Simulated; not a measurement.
# LaTiN2: the cost of one run

Program: an electronic-structure code. Level of theory: DFT PBE, scalar-relativistic, plane waves, PAW. These are calculated values, not measurements.

1 further run of the same task is left out (it didn't finish).

### 1 The system as given

It takes space group Amm2 (No. 38, orthorhombic). Conventional cell: a = 3.875 Å, b = 4.523 Å, c = 6.078 Å, α = 90.00°, β = 90.00°, γ = 90.00°. La (site symmetry mm2) is surrounded by 8 N at 2.73 to 2.79 Å and 6 Ti at 3.05 to 3.08 Å. Around Ti (site symmetry mm2) lie 4 N at 1.95 to 2.00 Å. N (site symmetry m) is surrounded by 1 N at 1.38 Å and 2 Ti at 1.95 to 2.00 Å.

As a file:

```xyz
4
Lattice="3.8755 0.0000 0.0000 0.0000 2.2617 3.0392 0.0000 -2.2617 3.0392" Properties=species:S:1:pos:R:3 pbc="T T T"
La    0.0000    0.0000    6.0379
Ti    1.9377    0.0000    3.6403
N     1.9377    0.6905    1.7607
N     1.9377   -0.6905    1.7607
```

Recipe of the guess: species swapped into a database cell of CeNiC2 (Amm2, No. 38), with La on the Ce sites, Ti on the Ni sites and N on the C sites. Its size is a rough estimate.

### 2 Probe: one point on a coarse mesh

File input.yaml:

```yaml
crystal:
  lattice:
    - [3.87546993, 0.0, 0.0]
    - [0.0, 2.26172116, 3.03915881]
    - [0.0, -2.26172116, 3.03915881]
  atoms:
    - { symbol: La, position: [0.0, 0.99335557, 0.99335557] }
    - { symbol: Ti, position: [0.5, 0.59890252, 0.59890252], spin: 1.0 }
    - { symbol: "N", position: [0.5, 0.44231236, 0.13702953] }
    - { symbol: "N", position: [0.5, 0.13702953, 0.44231236] }
basis:
  ecutwfc: 420
kpoints:
  mp_grid: { grid: [4, 6, 6] }
hamiltonian:
  xc: pbe
scf:
  occupations: { method: gaussian, width: 0.1 }
  lower_state_search: "off"
output:
  forces: true
  stress: true
  eigenvalues: true
  populations: true
magnetization:
  spin_polarized: true
```

On the command line:

```console
$ dft run input.yaml --threads 1 --pin off --max-ram 2560MiB --backend cpu --events-out ev --progress --plain --runs-dir out
```

**Question.** How long does this run take on 1 thread of Intel Xeon at 2.50GHz (Skylake/Cascade Lake), shared host, and how much memory does it need?

About 32 s, with a peak of 0.45 GiB.
